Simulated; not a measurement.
# 216-atom supercell of rocksalt LiF

What do PBEsol, HSE06 and r²SCAN give for the perfect crystal in this cell, and at what cost?

All numbers are computed with an electronic-structure code (PAW, plane waves).

## Step 1: The starting cell

216 atoms (108 F, 108 Li); a = 12.023 Å, b = 12.023 Å, c = 12.023 Å, α = 90.00°, β = 90.00°, γ = 90.00°.

The runs, in order: (2) PBEsol single point at the single k point (¼, ¼, ¼), on 1 × data-centre GPU with 8 threads; (3) HSE06 single point at the single k point (¼, ¼, ¼), on 1 × data-centre GPU with 8 threads; (4) r²SCAN single point at the single k point (¼, ¼, ¼), on 1 × data-centre GPU with 8 threads.

## Step 2: PBEsol on the given atoms

in.yaml

```yaml
crystal:
  lattice:
    - [12.022777, 0.000000, 0.000000]
    - [0.000000, 12.022777, 0.000000]
    - [0.000000, 0.000000, 12.022777]
  atoms:
    - { symbol: F, position: [0.166667, 0.000000, 0.000000] }
    - { symbol: F, position: [0.166667, 0.000000, 0.333333] }
    - { symbol: F, position: [0.166667, 0.000000, 0.666667] }
    - { symbol: F, position: [0.166667, 0.333333, 0.000000] }
    - { symbol: F, position: [0.166667, 0.333333, 0.333333] }
    - { symbol: F, position: [0.166667, 0.333333, 0.666667] }
    - { symbol: F, position: [0.166667, 0.666667, 0.000000] }
    - { symbol: F, position: [0.166667, 0.666667, 0.333333] }
    - { symbol: F, position: [0.166667, 0.666667, 0.666667] }
    - { symbol: F, position: [0.500000, 0.000000, 0.000000] }
    - { symbol: F, position: [0.500000, 0.000000, 0.333333] }
    - { symbol: F, position: [0.500000, 0.000000, 0.666667] }
    - { symbol: F, position: [0.500000, 0.333333, 0.000000] }
    - { symbol: F, position: [0.500000, 0.333333, 0.333333] }
    - { symbol: F, position: [0.500000, 0.333333, 0.666667] }
    - { symbol: F, position: [0.500000, 0.666667, 0.000000] }
    - { symbol: F, position: [0.500000, 0.666667, 0.333333] }
    - { symbol: F, position: [0.500000, 0.666667, 0.666667] }
    - { symbol: F, position: [0.833333, 0.000000, 0.000000] }
    - { symbol: F, position: [0.833333, 0.000000, 0.333333] }
    - { symbol: F, position: [0.833333, 0.000000, 0.666667] }
    - { symbol: F, position: [0.833333, 0.333333, 0.000000] }
    - { symbol: F, position: [0.833333, 0.333333, 0.333333] }
    - { symbol: F, position: [0.833333, 0.333333, 0.666667] }
    - { symbol: F, position: [0.833333, 0.666667, 0.000000] }
    - { symbol: F, position: [0.833333, 0.666667, 0.333333] }
    - { symbol: F, position: [0.833333, 0.666667, 0.666667] }
    - { symbol: F, position: [0.000000, 0.166667, 0.000000] }
    - { symbol: F, position: [0.000000, 0.166667, 0.333333] }
    - { symbol: F, position: [0.000000, 0.166667, 0.666667] }
    - { symbol: F, position: [0.000000, 0.500000, 0.000000] }
    - { symbol: F, position: [0.000000, 0.500000, 0.333333] }
    - { symbol: F, position: [0.000000, 0.500000, 0.666667] }
    - { symbol: F, position: [0.000000, 0.833333, 0.000000] }
    - { symbol: F, position: [0.000000, 0.833333, 0.333333] }
    - { symbol: F, position: [0.000000, 0.833333, 0.666667] }
    - { symbol: F, position: [0.333333, 0.166667, 0.000000] }
    - { symbol: F, position: [0.333333, 0.166667, 0.333333] }
    - { symbol: F, position: [0.333333, 0.166667, 0.666667] }
    - { symbol: F, position: [0.333333, 0.500000, 0.000000] }
    - { symbol: F, position: [0.333333, 0.500000, 0.333333] }
    - { symbol: F, position: [0.333333, 0.500000, 0.666667] }
    - { symbol: F, position: [0.333333, 0.833333, 0.000000] }
    - { symbol: F, position: [0.333333, 0.833333, 0.333333] }
    - { symbol: F, position: [0.333333, 0.833333, 0.666667] }
    - { symbol: F, position: [0.666667, 0.166667, 0.000000] }
    - { symbol: F, position: [0.666667, 0.166667, 0.333333] }
    - { symbol: F, position: [0.666667, 0.166667, 0.666667] }
    - { symbol: F, position: [0.666667, 0.500000, 0.000000] }
    - { symbol: F, position: [0.666667, 0.500000, 0.333333] }
    - { symbol: F, position: [0.666667, 0.500000, 0.666667] }
    - { symbol: F, position: [0.666667, 0.833333, 0.000000] }
    - { symbol: F, position: [0.666667, 0.833333, 0.333333] }
    - { symbol: F, position: [0.666667, 0.833333, 0.666667] }
    - { symbol: F, position: [0.000000, 0.000000, 0.166667] }
    - { symbol: F, position: [0.000000, 0.000000, 0.500000] }
    - { symbol: F, position: [0.000000, 0.000000, 0.833333] }
    - { symbol: F, position: [0.000000, 0.333333, 0.166667] }
    - { symbol: F, position: [0.000000, 0.333333, 0.500000] }
    - { symbol: F, position: [0.000000, 0.333333, 0.833333] }
    - { symbol: F, position: [0.000000, 0.666667, 0.166667] }
    - { symbol: F, position: [0.000000, 0.666667, 0.500000] }
    - { symbol: F, position: [0.000000, 0.666667, 0.833333] }
    - { symbol: F, position: [0.333333, 0.000000, 0.166667] }
    - { symbol: F, position: [0.333333, 0.000000, 0.500000] }
    - { symbol: F, position: [0.333333, 0.000000, 0.833333] }
    - { symbol: F, position: [0.333333, 0.333333, 0.166667] }
    - { symbol: F, position: [0.333333, 0.333333, 0.500000] }
    - { symbol: F, position: [0.333333, 0.333333, 0.833333] }
    - { symbol: F, position: [0.333333, 0.666667, 0.166667] }
    - { symbol: F, position: [0.333333, 0.666667, 0.500000] }
    - { symbol: F, position: [0.333333, 0.666667, 0.833333] }
    - { symbol: F, position: [0.666667, 0.000000, 0.166667] }
    - { symbol: F, position: [0.666667, 0.000000, 0.500000] }
    - { symbol: F, position: [0.666667, 0.000000, 0.833333] }
    - { symbol: F, position: [0.666667, 0.333333, 0.166667] }
    - { symbol: F, position: [0.666667, 0.333333, 0.500000] }
    - { symbol: F, position: [0.666667, 0.333333, 0.833333] }
    - { symbol: F, position: [0.666667, 0.666667, 0.166667] }
    - { symbol: F, position: [0.666667, 0.666667, 0.500000] }
    - { symbol: F, position: [0.666667, 0.666667, 0.833333] }
    - { symbol: F, position: [0.166667, 0.166667, 0.166667] }
    - { symbol: F, position: [0.166667, 0.166667, 0.500000] }
    - { symbol: F, position: [0.166667, 0.166667, 0.833333] }
    - { symbol: F, position: [0.166667, 0.500000, 0.166667] }
    - { symbol: F, position: [0.166667, 0.500000, 0.500000] }
    - { symbol: F, position: [0.166667, 0.500000, 0.833333] }
    - { symbol: F, position: [0.166667, 0.833333, 0.166667] }
    - { symbol: F, position: [0.166667, 0.833333, 0.500000] }
    - { symbol: F, position: [0.166667, 0.833333, 0.833333] }
    - { symbol: F, position: [0.500000, 0.166667, 0.166667] }
    - { symbol: F, position: [0.500000, 0.166667, 0.500000] }
    - { symbol: F, position: [0.500000, 0.166667, 0.833333] }
    - { symbol: F, position: [0.500000, 0.500000, 0.166667] }
    - { symbol: F, position: [0.500000, 0.500000, 0.500000] }
    - { symbol: F, position: [0.500000, 0.500000, 0.833333] }
    - { symbol: F, position: [0.500000, 0.833333, 0.166667] }
    - { symbol: F, position: [0.500000, 0.833333, 0.500000] }
    - { symbol: F, position: [0.500000, 0.833333, 0.833333] }
    - { symbol: F, position: [0.833333, 0.166667, 0.166667] }
    - { symbol: F, position: [0.833333, 0.166667, 0.500000] }
    - { symbol: F, position: [0.833333, 0.166667, 0.833333] }
    - { symbol: F, position: [0.833333, 0.500000, 0.166667] }
    - { symbol: F, position: [0.833333, 0.500000, 0.500000] }
    - { symbol: F, position: [0.833333, 0.500000, 0.833333] }
    - { symbol: F, position: [0.833333, 0.833333, 0.166667] }
    - { symbol: F, position: [0.833333, 0.833333, 0.500000] }
    - { symbol: F, position: [0.833333, 0.833333, 0.833333] }
    - { symbol: Li, position: [0.000000, 0.000000, 0.000000] }
    - { symbol: Li, position: [0.000000, 0.000000, 0.333333] }
    - { symbol: Li, position: [0.000000, 0.000000, 0.666667] }
    - { symbol: Li, position: [0.000000, 0.333333, 0.000000] }
    - { symbol: Li, position: [0.000000, 0.333333, 0.333333] }
    - { symbol: Li, position: [0.000000, 0.333333, 0.666667] }
    - { symbol: Li, position: [0.000000, 0.666667, 0.000000] }
    - { symbol: Li, position: [0.000000, 0.666667, 0.333333] }
    - { symbol: Li, position: [0.000000, 0.666667, 0.666667] }
    - { symbol: Li, position: [0.333333, 0.000000, 0.000000] }
    - { symbol: Li, position: [0.333333, 0.000000, 0.333333] }
    - { symbol: Li, position: [0.333333, 0.000000, 0.666667] }
    - { symbol: Li, position: [0.333333, 0.333333, 0.000000] }
    - { symbol: Li, position: [0.333333, 0.333333, 0.333333] }
    - { symbol: Li, position: [0.333333, 0.333333, 0.666667] }
    - { symbol: Li, position: [0.333333, 0.666667, 0.000000] }
    - { symbol: Li, position: [0.333333, 0.666667, 0.333333] }
    - { symbol: Li, position: [0.333333, 0.666667, 0.666667] }
    - { symbol: Li, position: [0.666667, 0.000000, 0.000000] }
    - { symbol: Li, position: [0.666667, 0.000000, 0.333333] }
    - { symbol: Li, position: [0.666667, 0.000000, 0.666667] }
    - { symbol: Li, position: [0.666667, 0.333333, 0.000000] }
    - { symbol: Li, position: [0.666667, 0.333333, 0.333333] }
    - { symbol: Li, position: [0.666667, 0.333333, 0.666667] }
    - { symbol: Li, position: [0.666667, 0.666667, 0.000000] }
    - { symbol: Li, position: [0.666667, 0.666667, 0.333333] }
    - { symbol: Li, position: [0.666667, 0.666667, 0.666667] }
    - { symbol: Li, position: [0.166667, 0.166667, 0.000000] }
    - { symbol: Li, position: [0.166667, 0.166667, 0.333333] }
    - { symbol: Li, position: [0.166667, 0.166667, 0.666667] }
    - { symbol: Li, position: [0.166667, 0.500000, 0.000000] }
    - { symbol: Li, position: [0.166667, 0.500000, 0.333333] }
    - { symbol: Li, position: [0.166667, 0.500000, 0.666667] }
    - { symbol: Li, position: [0.166667, 0.833333, 0.000000] }
    - { symbol: Li, position: [0.166667, 0.833333, 0.333333] }
    - { symbol: Li, position: [0.166667, 0.833333, 0.666667] }
    - { symbol: Li, position: [0.500000, 0.166667, 0.000000] }
    - { symbol: Li, position: [0.500000, 0.166667, 0.333333] }
    - { symbol: Li, position: [0.500000, 0.166667, 0.666667] }
    - { symbol: Li, position: [0.500000, 0.500000, 0.000000] }
    - { symbol: Li, position: [0.500000, 0.500000, 0.333333] }
    - { symbol: Li, position: [0.500000, 0.500000, 0.666667] }
    - { symbol: Li, position: [0.500000, 0.833333, 0.000000] }
    - { symbol: Li, position: [0.500000, 0.833333, 0.333333] }
    - { symbol: Li, position: [0.500000, 0.833333, 0.666667] }
    - { symbol: Li, position: [0.833333, 0.166667, 0.000000] }
    - { symbol: Li, position: [0.833333, 0.166667, 0.333333] }
    - { symbol: Li, position: [0.833333, 0.166667, 0.666667] }
    - { symbol: Li, position: [0.833333, 0.500000, 0.000000] }
    - { symbol: Li, position: [0.833333, 0.500000, 0.333333] }
    - { symbol: Li, position: [0.833333, 0.500000, 0.666667] }
    - { symbol: Li, position: [0.833333, 0.833333, 0.000000] }
    - { symbol: Li, position: [0.833333, 0.833333, 0.333333] }
    - { symbol: Li, position: [0.833333, 0.833333, 0.666667] }
    - { symbol: Li, position: [0.166667, 0.000000, 0.166667] }
    - { symbol: Li, position: [0.166667, 0.000000, 0.500000] }
    - { symbol: Li, position: [0.166667, 0.000000, 0.833333] }
    - { symbol: Li, position: [0.166667, 0.333333, 0.166667] }
    - { symbol: Li, position: [0.166667, 0.333333, 0.500000] }
    - { symbol: Li, position: [0.166667, 0.333333, 0.833333] }
    - { symbol: Li, position: [0.166667, 0.666667, 0.166667] }
    - { symbol: Li, position: [0.166667, 0.666667, 0.500000] }
    - { symbol: Li, position: [0.166667, 0.666667, 0.833333] }
    - { symbol: Li, position: [0.500000, 0.000000, 0.166667] }
    - { symbol: Li, position: [0.500000, 0.000000, 0.500000] }
    - { symbol: Li, position: [0.500000, 0.000000, 0.833333] }
    - { symbol: Li, position: [0.500000, 0.333333, 0.166667] }
    - { symbol: Li, position: [0.500000, 0.333333, 0.500000] }
    - { symbol: Li, position: [0.500000, 0.333333, 0.833333] }
    - { symbol: Li, position: [0.500000, 0.666667, 0.166667] }
    - { symbol: Li, position: [0.500000, 0.666667, 0.500000] }
    - { symbol: Li, position: [0.500000, 0.666667, 0.833333] }
    - { symbol: Li, position: [0.833333, 0.000000, 0.166667] }
    - { symbol: Li, position: [0.833333, 0.000000, 0.500000] }
    - { symbol: Li, position: [0.833333, 0.000000, 0.833333] }
    - { symbol: Li, position: [0.833333, 0.333333, 0.166667] }
    - { symbol: Li, position: [0.833333, 0.333333, 0.500000] }
    - { symbol: Li, position: [0.833333, 0.333333, 0.833333] }
    - { symbol: Li, position: [0.833333, 0.666667, 0.166667] }
    - { symbol: Li, position: [0.833333, 0.666667, 0.500000] }
    - { symbol: Li, position: [0.833333, 0.666667, 0.833333] }
    - { symbol: Li, position: [0.000000, 0.166667, 0.166667] }
    - { symbol: Li, position: [0.000000, 0.166667, 0.500000] }
    - { symbol: Li, position: [0.000000, 0.166667, 0.833333] }
    - { symbol: Li, position: [0.000000, 0.500000, 0.166667] }
    - { symbol: Li, position: [0.000000, 0.500000, 0.500000] }
    - { symbol: Li, position: [0.000000, 0.500000, 0.833333] }
    - { symbol: Li, position: [0.000000, 0.833333, 0.166667] }
    - { symbol: Li, position: [0.000000, 0.833333, 0.500000] }
    - { symbol: Li, position: [0.000000, 0.833333, 0.833333] }
    - { symbol: Li, position: [0.333333, 0.166667, 0.166667] }
    - { symbol: Li, position: [0.333333, 0.166667, 0.500000] }
    - { symbol: Li, position: [0.333333, 0.166667, 0.833333] }
    - { symbol: Li, position: [0.333333, 0.500000, 0.166667] }
    - { symbol: Li, position: [0.333333, 0.500000, 0.500000] }
    - { symbol: Li, position: [0.333333, 0.500000, 0.833333] }
    - { symbol: Li, position: [0.333333, 0.833333, 0.166667] }
    - { symbol: Li, position: [0.333333, 0.833333, 0.500000] }
    - { symbol: Li, position: [0.333333, 0.833333, 0.833333] }
    - { symbol: Li, position: [0.666667, 0.166667, 0.166667] }
    - { symbol: Li, position: [0.666667, 0.166667, 0.500000] }
    - { symbol: Li, position: [0.666667, 0.166667, 0.833333] }
    - { symbol: Li, position: [0.666667, 0.500000, 0.166667] }
    - { symbol: Li, position: [0.666667, 0.500000, 0.500000] }
    - { symbol: Li, position: [0.666667, 0.500000, 0.833333] }
    - { symbol: Li, position: [0.666667, 0.833333, 0.166667] }
    - { symbol: Li, position: [0.666667, 0.833333, 0.500000] }
    - { symbol: Li, position: [0.666667, 0.833333, 0.833333] }
  symmetry: { detect: false }
kpoints:
  mp_grid: { grid: [1, 1, 1], shift: [0.25, 0.25, 0.25] }
hamiltonian:
  xc: pbesol
scf:
  occupations: { method: fermi_dirac, width: 0.01 }
output:
  forces: true
  eigenvalues: true
  stress: true
  populations: true
  eigenstates: { kpoints: [[0.25, 0.25, 0.25]], e_range: [-6.0, 6.0], localisation: true }
```

Only the run's report was kept, not its log:

```
                   item            value
            plane waves            33881
               k points                1
                  bands              756
              electrons             1080
         SCF iterations                9
       free energy (eV)     -108708.1136
E at zero smearing (eV)     -108708.1136
      Fermi energy (eV)            5.654
   largest force (eV/Å)  0.000 on atom 1
         pressure (GPa)             0.01
```

Wall time 36 s (1 × data-centre GPU with 8 threads, shared host); peak host memory 4.4 GiB.

Top filled level 1.010 eV, lowest empty level 10.287 eV: 9.28 eV apart at the single k point (¼, ¼, ¼).

The states next to the gap (eigenstates.tsv), from the top filled level:

```
level (eV)  spin  filling  atoms sharing it  main element  its share  largest atom
     -0.08  both     2.00              71.3             F       0.95             –
     -0.08  both     2.00              71.7             F       0.95             –
     -0.01  both     2.00             100.4             F       0.96             –
     -0.01  both     2.00             100.4             F       0.96             –
     -0.01  both     2.00             100.5             F       0.96             –
      0.00  both     2.00             117.8             F       0.96             –
      0.00  both     2.00             117.8             F       0.96             –
      9.28  both     0.00             215.8            Li       0.52             –
```

## Step 3: Single point with HSE06

in.yaml, as its differences from that of step 2:

```diff
@@ -226,3 +226,3 @@
 hamiltonian:
-  xc: pbesol
+  xc: hse06
 scf:
@@ -232,3 +232,2 @@
   eigenvalues: true
-  stress: true
   populations: true
```

Only the run's report was kept, not its log:

```
                   item            value
            plane waves            33881
               k points                1
                  bands              756
              electrons             1080
         SCF iterations               13
   outer exchange loops                2
       free energy (eV)     -109740.8070
E at zero smearing (eV)     -109740.8070
      Fermi energy (eV)            5.274
   largest force (eV/Å)  0.000 on atom 1
```

Run time: 2.8 min. Hardware: 1 × data-centre GPU with 8 threads, shared host; peak host memory 7.8 GiB.

At the single k point (¼, ¼, ¼) the filled levels end at -0.620 eV and the empty ones begin at 11.156 eV, a spacing of 11.78 eV.

Frontier states and how far they spread:

```
level (eV)  spin  filling  atoms sharing it  main element  its share  largest atom
     -0.08  both     2.00              76.2             F       0.95             –
     -0.08  both     2.00              86.5             F       0.95             –
     -0.01  both     2.00             107.5             F       0.96             –
     -0.01  both     2.00             102.1             F       0.96             –
     -0.01  both     2.00             105.2             F       0.96             –
      0.00  both     2.00             117.7             F       0.96             –
      0.00  both     2.00             117.7             F       0.96             –
     11.78  both     0.00             215.6            Li       0.52             –
```

## Step 4: r²SCAN on the same atoms

in.yaml, as its differences from that of step 3:

```diff
@@ -226,3 +226,3 @@
 hamiltonian:
-  xc: hse06
+  xc: r2scan
 scf:
```

The log of this run was not kept. Its report gave:

```
                   item            value
            plane waves            43867
               k points                1
                  bands              756
              electrons             1080
         SCF iterations                7
       free energy (eV)     -109979.7684
E at zero smearing (eV)     -109979.7684
      Fermi energy (eV)            5.694
   largest force (eV/Å)  0.000 on atom 1
```

Wall time 38 s (1 × data-centre GPU with 8 threads, shared host); peak host memory 6.8 GiB.

Spacing of the frontier levels at the single k point (¼, ¼, ¼): 10.43 eV (0.473 to 10.905 eV).

Frontier states and how far they spread:

```
level (eV)  spin  filling  atoms sharing it  main element  its share  largest atom
     -0.08  both     2.00              72.0             F       0.95             –
     -0.08  both     2.00              74.1             F       0.95             –
     -0.01  both     2.00             100.6             F       0.96             –
     -0.01  both     2.00             100.8             F       0.96             –
     -0.01  both     2.00             101.8             F       0.96             –
      0.00  both     2.00             117.7             F       0.96             –
      0.00  both     2.00             117.7             F       0.96             –
     10.43  both     0.00             215.7            Li       0.52             –
```

## Step 5: What came out

```
 level           time  top filled to lowest empty (eV)  energy (eV/atom)  pressure (GPa)
PBEsol     36 s (GPU)                             9.28         -503.2783            0.01
 HSE06  2.8 min (GPU)                            11.78         -508.0593               -
r²SCAN     38 s (GPU)                            10.43         -509.1656               -
```

**Reading.** At the same k points, PBEsol gives a spacing 2.50 eV smaller and r²SCAN gives a spacing 1.34 eV smaller than the 11.78 eV of HSE06. The HSE06 single point took about 4.6 times as long as the PBEsol one on the same kind of device. With one k point the spacing samples only the states that fold onto it, so it can exceed the gap over the zone.
